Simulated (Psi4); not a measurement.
# CH3InO (In(CO)H3): M06-L/def2-SVP (core potential, sweep point 3), part 2 of 2

Psi4 1.11. The steps go on from the part before.

### Step 3. The doublet anion

Contents of calc.py:

```python
import psi4

psi4.set_memory('1600 MB')
psi4.set_num_threads(1)
psi4.core.set_output_file('ch3ino.out', False)

molecule = psi4.geometry("""
-1 2
In    -0.014220    -0.000860    -0.949190
C      0.011440     0.017450     1.491920
O      0.045080    -0.004700     2.611200
H      1.683720     0.000680    -1.058710
H     -0.869060     1.463800    -1.072380
H     -0.856960    -1.476380    -1.022840
units angstrom
symmetry c1
""")

psi4.set_options({
    'basis': 'def2-SVP',
    'reference': 'uks',
    'puream': True,
    'scf_type': 'pk',
    'dft_radial_points': 35,
    'dft_spherical_points': 110,
    'maxiter': 150,
})

result, w = psi4.energy("m06-l", return_wfn=True)
print('E =', round(result, 9))
```

Run with:

```
$ python calc.py
```

ch3ino.out:

```text
=> Loading Basis Set <=

    Name: DEF2-SVP
    Role: ORBITAL
    Keyword: BASIS

    !!!  WARNING: ECP capability is in beta. Please check occupations closely.  !!!

         ---------------------------------------------------------
                                   SCF
                              UKS Reference
                        1 Threads,   1525 MiB Core
         ---------------------------------------------------------

  ==> Geometry <==

    Molecular point group: c1
    Full point group: C1

    Geometry (in Angstrom), charge = -1, multiplicity = 2:

       Center              X                  Y                   Z               Mass
    ------------   -----------------  -----------------  -----------------  -----------------
         IN          -0.008612676235    -0.001020451505    -0.588893646415   114.903878776000
         C            0.017047323765     0.017289548495     1.852216353585    12.000000000000
         O            0.050687323765    -0.004860451505     2.971496353585    15.994914619570
         H            1.689327323765     0.000519548495    -0.698413646415     1.007825032230
         H           -0.863452676235     1.463639548495    -0.712083646415     1.007825032230
         H           -0.851352676235    -1.476540451505    -0.662543646415     1.007825032230

  Running in c1 symmetry.

  Rotational constants: A =      1.93331  B =      0.07391  C =      0.07390 [cm^-1]
  Rotational constants: A =  57959.27648  B =   2215.62850  C =   2215.47854 [MHz]
  Nuclear repulsion =  101.357920285658309

  Charge       = -1
  Multiplicity = 2
  Electrons    = 39
  Nalpha       = 20
  Nbeta        = 19

  ==> Algorithm <==

  SCF Algorithm Type is PK.
  DIIS enabled.
  MOM disabled.
  Fractional occupation disabled.
  Guess Type is SAD.
  Energy threshold   = 1.00e-06
  Density threshold  = 1.00e-06
  Integral threshold = 1.00e-12

  ==> Primary Basis <==

  Basis Set: DEF2-SVP
    Blend: DEF2-SVP
    Number of shells: 31
    Number of basis functions: 69
    Number of Cartesian functions: 73
    Spherical Harmonics?: true
    Max angular momentum: 2

  Core potential: DEF2-SVP
    Number of shells: 4
    Number of ECP primitives: 18
    Number of ECP core electrons: 28
    Max angular momentum: 3

  ==> DFT Potential <==

   => LibXC <=

    Version 7.1.2

   => Composite Functional: M06-L <=

    M06-L Meta-GGA XC Functional

    Deriv               =              1
    GGA                 =           TRUE
    Meta                =           TRUE

    Exchange Hybrid     =          FALSE
    MP2 Hybrid          =          FALSE

   => Exchange Functionals <=

    1.0000   XC_MGGA_X_M06_L

   => Correlation Functionals <=

    1.0000   XC_MGGA_C_M06_L

   => LibXC Density Thresholds  <==

    XC_MGGA_C_M06_L:  1.00E-12
    XC_MGGA_X_M06_L:  1.00E-15

   => Molecular Quadrature <=

    Radial Scheme          =       TREUTLER
    Pruning Scheme         =           NONE
    Nuclear Scheme         =       TREUTLER

    Blocking Scheme        =         OCTREE
    BS radius alpha        =              1
    Pruning alpha          =              1
    Radial Points          =             35
    Spherical Points       =            110
    Total Points           =          22585
    Total Blocks           =            238
    Max Points             =            255
    Max Functions          =             69
    Weights Tolerance      =       1.00E-15

  ==> Integral Setup <==

  Using in-core PK algorithm.
   Calculation information:
      Number of atoms:                   6
      Number of AO shells:              31
      Number of primitives:             62
      Number of atomic orbitals:        73
      Number of basis functions:        69

      Integral cutoff                 1.00e-12
      Number of threads:                 1

  Performing in-core PK
  Using 5834640 doubles for integral storage.
  We computed 114287 shell quartets total.
  Whereas there are 123256 unique shell quartets.

  ==> DiskJK: Disk-Based J/K Matrices <==

    J tasked:                  Yes
    K tasked:                   No
    wK tasked:                  No
    Memory [MiB]:             1045
    Schwarz Cutoff:          1E-12

  Cached 100.0% of DFT collocation blocks in 0.096 [GiB].

  Minimum eigenvalue in the overlap matrix is 1.1417379478E-02.
  Reciprocal condition number of the overlap matrix is 2.8242348809E-03.
    Using symmetric orthogonalization.

  ==> Pre-Iterations <==

  SCF Guess: Superposition of Atomic Densities via on-the-fly atomic UHF (no occupation information).

   -------------------------
    Irrep   Nso     Nmo
   -------------------------
     A         69      69
   -------------------------
    Total      69      69
   -------------------------

  ==> Iterations <==

                        Total Energy        Delta E     RMS |[F,P]|

   @UKS iter SAD:  -304.06761401590427   -3.04068e+02   0.00000e+00
   @UKS iter   1:  -305.04154627751404   -9.73932e-01   8.61279e-03 ADIIS/DIIS
   @UKS iter   2:  -304.77864202538029    2.62904e-01   1.22725e-02 ADIIS/DIIS
   @UKS iter   3:  -305.21914346556491   -4.40501e-01   3.06640e-03 ADIIS/DIIS
   @UKS iter   4:  -305.20609731534836    1.30462e-02   3.25148e-03 ADIIS/DIIS
   @UKS iter   5:  -305.24770159775625   -4.16043e-02   1.46628e-03 ADIIS/DIIS
   @UKS iter   6:  -305.24651549121546    1.18611e-03   1.52574e-03 ADIIS/DIIS
   @UKS iter   7:  -305.25869236023016   -1.21769e-02   2.68541e-04 ADIIS/DIIS
   @UKS iter   8:  -305.24355392399650    1.51384e-02   1.67147e-03 ADIIS/DIIS
   @UKS iter   9:  -305.25221605210930   -8.66213e-03   1.15263e-03 ADIIS/DIIS
   @UKS iter  10:  -305.25466025040203   -2.44420e-03   9.30897e-04 ADIIS/DIIS
   @UKS iter  11:  -305.25832848794482   -3.66824e-03   4.44460e-04 ADIIS/DIIS
   @UKS iter  12:  -305.25823421771639    9.42702e-05   4.45051e-04 ADIIS/DIIS
   @UKS iter  13:  -305.25929674437214   -1.06253e-03   6.36862e-05 DIIS
   @UKS iter  14:  -305.25931643570232   -1.96913e-05   3.22277e-05 DIIS
   @UKS iter  15:  -305.25932436772604   -7.93202e-06   1.02197e-05 DIIS
   @UKS iter  16:  -305.25932799784130   -3.63012e-06   1.13302e-05 DIIS
   @UKS iter  17:  -305.25933884581895   -1.08480e-05   7.63569e-06 DIIS
   @UKS iter  18:  -305.25934637958966   -7.53377e-06   9.54412e-06 DIIS
   @UKS iter  19:  -305.25934501867255    1.36092e-06   1.29566e-05 DIIS
   @UKS iter  20:  -305.25934696660755   -1.94794e-06   2.73255e-05 DIIS
   @UKS iter  21:  -305.25934974281279   -2.77621e-06   1.95090e-05 DIIS
   @UKS iter  22:  -305.25935149756344   -1.75475e-06   9.72761e-06 DIIS
   @UKS iter  23:  -305.25935211702983   -6.19466e-07   3.73108e-07 DIIS
  Energy and wave function converged.

  ==> Post-Iterations <==

   Electrons on quadrature grid:
      Nalpha   =   20.0002393014 ; deviation = 2.393e-04
      Nbeta    =   19.0000850036 ; deviation = 8.500e-05
      Ntotal   =   39.0003243050 ; deviation = 3.243e-04

   @Spin Contamination Metric:   2.735881767E-03
   @S^2 Expected:                7.500000000E-01
   @S^2 Observed:                7.527358818E-01
   @S   Expected:                5.000000000E-01
   @S   Observed:                5.000000000E-01

    Orbital Energies [Eh]
    ---------------------

    Alpha Occupied:

       1A    -18.826620     2A     -9.913644     3A     -4.391058
       4A     -2.805660     5A     -2.798391     6A     -2.797396
       7A     -0.886191     8A     -0.508176     9A     -0.503780
      10A     -0.503056    11A     -0.500887    12A     -0.500359
      13A     -0.314934    14A     -0.228179    15A     -0.222103
      16A     -0.220499    17A     -0.127375    18A     -0.075947
      19A     -0.074178    20A      0.134828

    Alpha Virtual:

      21A      0.142250    22A      0.154662    23A      0.237390
      24A      0.238628    25A      0.239789    26A      0.306447
      27A      0.353750    28A      0.359864    29A      0.364515
      30A      0.520267    31A      0.528082    32A      0.528723
      33A      0.609792    34A      0.613460    35A      0.663059
      36A      0.723631    37A      0.729808    38A      0.841566
      39A      0.899906    40A      0.954005    41A      0.955676
      42A      0.982527    43A      1.133140    44A      1.198638
      45A      1.202099    46A      1.626842    47A      1.629104
      48A      1.783821    49A      1.791756    50A      1.794377
      51A      1.814224    52A      1.828782    53A      1.888787
      54A      1.893565    55A      1.916284    56A      1.924511
      57A      2.003837    58A      2.211952    59A      2.215099
      60A      2.711475    61A      2.827210    62A      2.835751
      63A      3.425977    64A      3.430374    65A      3.884379
      66A     16.669255    67A     16.670009    68A     17.003930
      69A     61.471208

    Beta Occupied:

       1A    -18.820500     2A     -9.905764     3A     -4.390673
       4A     -2.805260     5A     -2.798148     6A     -2.796884
       7A     -0.871852     8A     -0.507466     9A     -0.503566
      10A     -0.502612    11A     -0.500334    12A     -0.499721
      13A     -0.296482    14A     -0.215275    15A     -0.214891
      16A     -0.193966    17A     -0.109159    18A     -0.075607
      19A     -0.069143

    Beta Virtual:

      20A      0.144207    21A      0.163670    22A      0.180270
      23A      0.231825    24A      0.234890    25A      0.241034
      26A      0.299142    27A      0.348883    28A      0.356341
      29A      0.359966    30A      0.512196    31A      0.531914
      32A      0.540821    33A      0.604930    34A      0.606573
      35A      0.659520    36A      0.729373    37A      0.740862
      38A      0.848441    39A      0.902979    40A      0.955564
      41A      0.959921    42A      0.987139    43A      1.144765
      44A      1.203903    45A      1.216090    46A      1.631504
      47A      1.632058    48A      1.785507    49A      1.793121
      50A      1.809335    51A      1.860802    52A      1.863598
      53A      1.898993    54A      1.903360    55A      1.921634
      56A      1.941631    57A      2.007284    58A      2.213499
      59A      2.221943    60A      2.741891    61A      2.852730
      62A      2.854188    63A      3.434931    64A      3.453654
      65A      3.890468    66A     16.669071    67A     16.670027
      68A     17.003607    69A     61.470039

    Final Occupation by Irrep:
              A
    DOCC [    19 ]
    SOCC [     1 ]
    NA   [    20 ]
    NB   [    19 ]

  @UKS Final Energy:  -305.25935211702983

   => Energetics <=

    Nuclear Repulsion Energy =            101.3579202856583095
    One-Electron Energy =                -700.2705911263916505
    Two-Electron Energy =                 325.8345635294127760
    DFT Exchange-Correlation Energy =     -32.1812448057093121
    Empirical Dispersion Energy =           0.0000000000000000
    VV10 Nonlocal Energy =                  0.0000000000000000
    Total Energy =                       -305.2593521170298345

  UHF NO Occupations:
  HONO-2 :   18  A 1.9997117
  HONO-1 :   19  A 1.9992886
  HONO-0 :   20  A 1.0000000
  LUNO+0 :   21  A 0.0007114
  LUNO+1 :   22  A 0.0002883
  LUNO+2 :   23  A 0.0001584
  LUNO+3 :   24  A 0.0001147

Computation Completed

Properties will be evaluated at   0.000000,   0.000000,   0.000000 [a0]

Properties computed using the SCF density matrix

 Multipole Moments:

 ------------------------------------------------------------------------------------
     Multipole            Electronic (a.u.)      Nuclear  (a.u.)        Total (a.u.)
 ------------------------------------------------------------------------------------

 L = 1.  Multiply by 2.5417464519 to convert [e a0] to [Debye]
 Dipole X            :         -0.6056254            0.5696358           -0.0359895
 Dipole Y            :         -0.0077304            0.0586625            0.0509321
 Dipole Z            :        -39.1497038           38.6363226           -0.5133811
 Magnitude           :                                                    0.5171552

 ------------------------------------------------------------------------------------

	total time  =          4 seconds =       0.07 minutes
```

On the terminal:

```text
E = -305.259352117
```

It took 4.8 s on 1 thread of Intel Xeon Platinum 8488C (Sapphire Rapids), shared host; peak memory 0.34 GiB.

### Step 4. What came out

The summary covers parts 1 to 2.

Level: M06-L/def2-SVP (core potential, sweep point 3).

| quantity | value |
| --- | --- |
| singlet CH3InO: total energy | -305.28704 Eh |
| singlet CH3InO: dipole moment | 1.76 D |
| singlet CH3InO: HOMO energy | -6.92 eV |
| singlet CH3InO: LUMO energy | -2.76 eV |
| singlet CH3InO: HOMO–LUMO gap | 4.16 eV |
| doublet anion: total energy | -305.25935 Eh |
| doublet anion: HOMO energy (highest over α and β) | 3.67 eV |
| doublet anion: LUMO energy (lowest over α and β) | 3.87 eV |
| doublet anion: ⟨S²⟩ | 0.753 |
| vertical electron affinity (to the doublet anion) | -0.753 eV |

**Reading.** The anion lies 0.75 eV (72.7 kJ/mol) above the neutral: the electron isn't bound at this level, and such a value depends on the basis. Without diffuse functions anions come out too high. The HOMO (doublet anion) lies at positive energy, 3.67 eV, as semi-local functionals often give for anions; only total energies tell whether the electron is bound.
